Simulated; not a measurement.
# PaRh3 (AuCu3 type): response to moved atoms and strain

Aim: move atoms of PaRh3 (AuCu3 type) or strain its cell, and read the forces, the stress and the rise in energy.

Method: DFT PBEsol, scalar-relativistic, plane waves, PAW.

3 further runs of the same task are left out: 3 set aside as unsound or not needed.

## 1. The structure to begin with

The structure is cubic, space group Pm-3m (No. 221). Conventional cell: a = 3.999 Å, b = 3.999 Å, c = 3.999 Å, α = 90.00°, β = 90.00°, γ = 90.00°. Pa (site symmetry m-3m) has 12 Rh at 2.83 Å as nearest neighbours. Rh (site symmetry 4/mmm) is surrounded by 4 Pa at 2.83 Å and 8 Rh at 2.83 Å.

As a file:

```
Pa Rh
1.0
     3.99885    0.00000    0.00000
     0.00000    3.99885    0.00000
     0.00000    0.00000    3.99885
Pa Rh
1 3
Direct
  0.00000 0.00000 0.00000
  0.00000 0.50000 0.50000
  0.50000 0.50000 0.00000
  0.50000 0.00000 0.50000
```

An earlier run at PBEsol left this cell at 15.986 Å³/atom and 0.01 GPa (8×8×8 mesh).

The changes: atom 1 (Pa) moved 0.02 Å along z; strain e1 = -0.01, atoms carried along.

## 2. Atom 1 (Pa) moved 0.02 Å along z

input.yaml reads:

```yaml
crystal:
  lattice:
    - [3.998851705, 0.0, 0.0]
    - [0.0, 3.998851705, 0.0]
    - [0.0, 0.0, 3.998851705]
  atoms:
    - { symbol: Pa, position: [0.0, 0.0, 0.0050014358], spin: 0.05 }
    - { symbol: Rh, position: [0.0, 0.5, 0.5] }
    - { symbol: Rh, position: [0.5, 0.5, 0.0] }
    - { symbol: Rh, position: [0.5, 0.0, 0.5] }
basis:
  ecutwfc: 420
  ecutrho_ratio: 4
kpoints:
  mp_grid: { grid: [8, 8, 8] }
hamiltonian:
  xc: pbesol
scf:
  occupations: { method: gaussian, width: 0.05 }
  lower_state_search: "off"
output:
  forces: true
  stress: true
  eigenvalues: true
  populations: true
magnetization:
  spin_polarized: true
checkpoint:
  read: start.run
  write: ck
  compress: false
  write_wavefunctions: false
  write_every: 100000
```

start.run holds the converged state of the cell before the atoms were moved.

What it wrote (excerpt; [...] marks lines left out):

```text
Warning: checkpoint.read: the run can stay near the saved state's solution: 1 site(s) moved relative to the saved geometry (max |Δs| = 5.001e-3 fractional); the SCF starts from the saved state under `checkpoint.density_extrapolation: transplant`, in force with no word given. A run without [...]
Warning: RAYON_NUM_THREADS=4 ignored (pool sized by the plan → 4); use --threads N
Pa: projections on atomic orbitals take those of the free atom [Xe 4f14 5d10] 5f2 6s2 6p6 6d1 7s2, of charge +0.00 (hamiltonian.pseudopotentials.projection_atoms); the dataset's partial waves leave at most 6.5e-5 of an orbital's norm unspanned inside its sphere
band count auto-derived: 42 (N_el = 64.0; filled up to band 32; 39 by the electrons, moments and atoms)
[...]
Pseudopotentials: kind: paw
Pseudopotential: Pa, paw, valence charge 13, recommended cutoff 420 eV (normal), Pa.paw
Pseudopotential: Rh, paw, valence charge 17, recommended cutoff 420 eV (normal), Rh.paw
Functional definition: PBEsol
[...]
Crystal: 4 atoms, lattice volume = 63.945 Å³
Basis set: ecut = 420 eV, 1237 PW (Γ), exchange–correlation on 54×54×54 points (8 copies of the dense FFT grid, shifted against one another)
Bands: 42, of which v1, the nominal top of the filled ones, is band 32 counted from 1 (31 counted from 0)
Symmetry: 8 space group operations
Space group: P4mm (ITA 99), of the structure as read, at distance tolerance 4.0e-5 Å
Magnetic group: BNS 99.163 (UNI 823), of the structure as read, at distance tolerance 4.0e-5 Å
k-points: 75 of 512 (time reversal used)
[...]
Starting moments: Σ|m| = 0.05 μB on 1 of 4 sites; this step starts from the density that it was given
[...]
SCF iter   8: F=-32486.615978 eV  HF=-32486.615978 eV  |F-HF|=3.27e-10  |Δ(HF+E_count)|=   1.07e-8  Δρ=1.07e-6 (↑1.07e-6 ↓1.07e-6)  dr2=1.33e-9  dr2_m=7.05e-14  M=-0.000 μB ∫|m|=0.000 μB  ethr=1.56e-10  ⟨swp⟩=3.2  Hψ=15217  notcnv=0
WARN: the starting moments were not kept: the SCF closed with an absolute magnetisation of 6.9e-7 μB, where they sum to 0.05 μB in size (1 site). That is at most 0.1 of that sum. Measured as dr2_m measures the in/out step, that magnetisation stands 7.5e-14 eV from none, at or under the [...]
SCF converged after 8 iterations
Magnetization: -0.0000 μB (32.0000 up, 32.0000 down)
Absolute magnetization: 0.0000 μB (∫|ρ↑−ρ↓|, with the PAW one-centre terms)
Spin contamination: 0.0000 ħ² per cell (⟨S²⟩ above its minimum at these occupations)
Per-site moments (μB) at R_I (Å): [(7.968224241682195e-8, 1.160572283030272), (-1.767151562041371e-7, 1.160572283030272), (-1.6094226147468246e-7, 1.1663912524955162), (-1.7671515580628257e-7, 1.160572283030272)]
Free energy (F): -32486.615978 eV
[...]
E sigma→0 (E₀):  -32486.613529 eV
Entropy (-TS):   -0.004900 eV (-1.225 meV/atom)
Fermi energy:    22.001955 eV
[...]
--- Forces (eV/Å), atoms counted from 1 ---
  atom   1  Pa     0.00000000     0.00000000    -0.16913784
  atom   2  Rh     0.00000000     0.00000000     0.07626037
  atom   3  Rh    -0.00000000     0.00000000     0.01661087
  atom   4  Rh    -0.00000000     0.00000000     0.07626037
[...]
--- Stress (GPa, compression-positive) ---
        0.026894       0.000000       0.000000
        0.000000       0.026894       0.000000
        0.000000       0.000000       0.033833
  P = ⅓ Tr σ = 0.0292 GPa (0.292 kbar)
--- Band table (eV; the first three rows and the last of 150) ---
[...]
--- Löwdin populations: 4 sites ---
  site symbol       q [e]    m [muB]
     0     Pa     13.7775     0.0000
     1     Rh     16.6705    -0.0000
     2     Rh     16.6706    -0.0000
     3     Rh     16.6705    -0.0000
  spilling = 0.003296 (of n_electrons = 64.000000)
```

Run time: 21 s. Hardware: 4 threads of an Arm CPU, shared host; peak memory 0.58 GiB.

Result: volume 15.986 Å³/atom, pressure 0.03 GPa, a metal on this mesh, no moment left.

Forces on the atoms, as numbers:

```tsv
atom	x (eV/Å)	y (eV/Å)	z (eV/Å)
Pa1	0.000	0.000	-0.169
Rh2	0.000	0.000	0.076
Rh3	0.000	0.000	0.017
Rh4	0.000	0.000	0.076
```

## 3. Strain e1 = -0.01, atoms carried along

input.yaml reads:

```yaml
crystal:
  lattice:
    - [3.958863188, 0.0, 0.0]
    - [0.0, 3.998851705, 0.0]
    - [0.0, 0.0, 3.998851705]
  atoms:
    - { symbol: Pa, position: [0.0, 0.0, 0.0], spin: 0.05 }
    - { symbol: Rh, position: [0.0, 0.5, 0.5] }
    - { symbol: Rh, position: [0.5, 0.5, 0.0] }
    - { symbol: Rh, position: [0.5, 0.0, 0.5] }
basis:
  ecutwfc: 420
  ecutrho_ratio: 4
kpoints:
  mp_grid: { grid: [8, 8, 8] }
hamiltonian:
  xc: pbesol
scf:
  occupations: { method: gaussian, width: 0.05 }
output:
  forces: true
  stress: true
  eigenvalues: true
  populations: true
magnetization:
  spin_polarized: true
```

What it wrote (excerpt; [...] marks lines left out):

```text
Warning: where an SCF of this run starts from atoms to list the orders of its open shells, Pa (site 0, from 0) starts with 1.24 μB on its 5f shell, in the place of the 0.05 μB that the deck gives it: an open f shell starts with all that it can hold by Hund's first rule. To start from [...]
Warning: RAYON_NUM_THREADS=4 ignored (pool sized by the plan → 4); use --threads N
Pa: projections on atomic orbitals take those of the free atom [Xe 4f14 5d10] 5f2 6s2 6p6 6d1 7s2, of charge +0.00 (hamiltonian.pseudopotentials.projection_atoms); the dataset's partial waves leave at most 6.5e-5 of an orbital's norm unspanned inside its sphere
band count auto-derived: 42 (N_el = 64.0; filled up to band 32; 39 by the electrons, moments and atoms)
[...]
Pseudopotentials: kind: paw
Pseudopotential: Pa, paw, valence charge 13, recommended cutoff 420 eV (normal), Pa.paw
Pseudopotential: Rh, paw, valence charge 17, recommended cutoff 420 eV (normal), Rh.paw
Functional definition: PBEsol
[...]
Crystal: 4 atoms, lattice volume = 63.305 Å³
Basis set: ecut = 420 eV, 1229 PW (Γ), exchange–correlation on 54×54×54 points (8 copies of the dense FFT grid, shifted against one another)
[...]
WARN: the starting moments were not kept: the SCF closed with an absolute magnetisation of 1.8e-5 μB, where they sum to 0.05 μB in size (1 site). That is at most 0.1 of that sum. Measured as dr2_m measures the in/out step, that magnetisation stands 5.8e-11 eV from none, at or under the [...]
Magnetization: -0.0000 μB (32.0000 up, 32.0000 down)
Absolute magnetization: 0.0000 μB (∫|ρ↑−ρ↓|, with the PAW one-centre terms)
Spin contamination: 0.0000 ħ² per cell (⟨S²⟩ above its minimum at these occupations)
Per-site moments (μB) at R_I (Å): [(2.0129222271843335e-6, 1.1605739493042286), (-4.773706703285839e-6, 1.1605739493042286), (-4.9060687314835445e-6, 1.1605739493042286), (-4.906068730750689e-6, 1.1605739493042286)]
Free energy (F): -32486.610266 eV
[...]
E sigma→0 (E₀):  -32486.607808 eV
Entropy (-TS):   -0.004916 eV (-1.229 meV/atom)
Fermi energy:    22.270020 eV
[...]
--- Forces (eV/Å), atoms counted from 1 ---
  atom   1  Pa     0.00000000    -0.00000000     0.00000000
  atom   2  Rh     0.00000000     0.00000000     0.00000000
  atom   3  Rh     0.00000000     0.00000000     0.00000000
  atom   4  Rh     0.00000000     0.00000000     0.00000000
[...]
--- Stress (GPa, compression-positive) ---
        3.737289      -0.000000       0.000000
       -0.000000       1.832634       0.000000
        0.000000       0.000000       1.832634
  P = ⅓ Tr σ = 2.4675 GPa (24.675 kbar)
--- Band table (eV; the first three rows and the last of 150) ---
[...]
--- Löwdin populations: 4 sites ---
  site symbol       q [e]    m [muB]
     0     Pa     13.7921     0.0000
     1     Rh     16.6703    -0.0000
     2     Rh     16.6633    -0.0000
     3     Rh     16.6633    -0.0000
  spilling = 0.003298 (of n_electrons = 64.000000)
```

It took 24 s on 4 threads of an Arm CPU, shared host; peak memory 0.66 GiB.

Read off: volume 15.826 Å³/atom, pressure 2.47 GPa, metallic, no moment left.

## 4. Results

| change | change of free energy (meV/atom) | largest force (eV/Å) | largest change of stress (GPa) |
| --- | --- | --- | --- |
| atom 1 (Pa) moved 0.02 Å along z | 0.42 | 0.169 | 0.03 |
| strain e1 = -0.01, atoms carried along | 1.85 | 0.000 | 3.73 |

Moving atom 1 by 0.02 Å meets a restoring force of 0.169 eV/Å along the move, a force constant of about 8.5 eV/Å². The strain e1 = -0.01 changes that stress component by +3.73 GPa (compression positive), a ratio of 373 GPa; that is a secant over a finite strain with the atoms carried along, not the elastic constant. No change lowers the energy by more than 0.5 meV/atom; other distortions weren't tried. Spin–orbit coupling is left out, though the cell holds Pa; in elements this heavy it can shift levels and gaps by tenths of an eV. A run loses the moments it was seeded with; other starts can end magnetic.
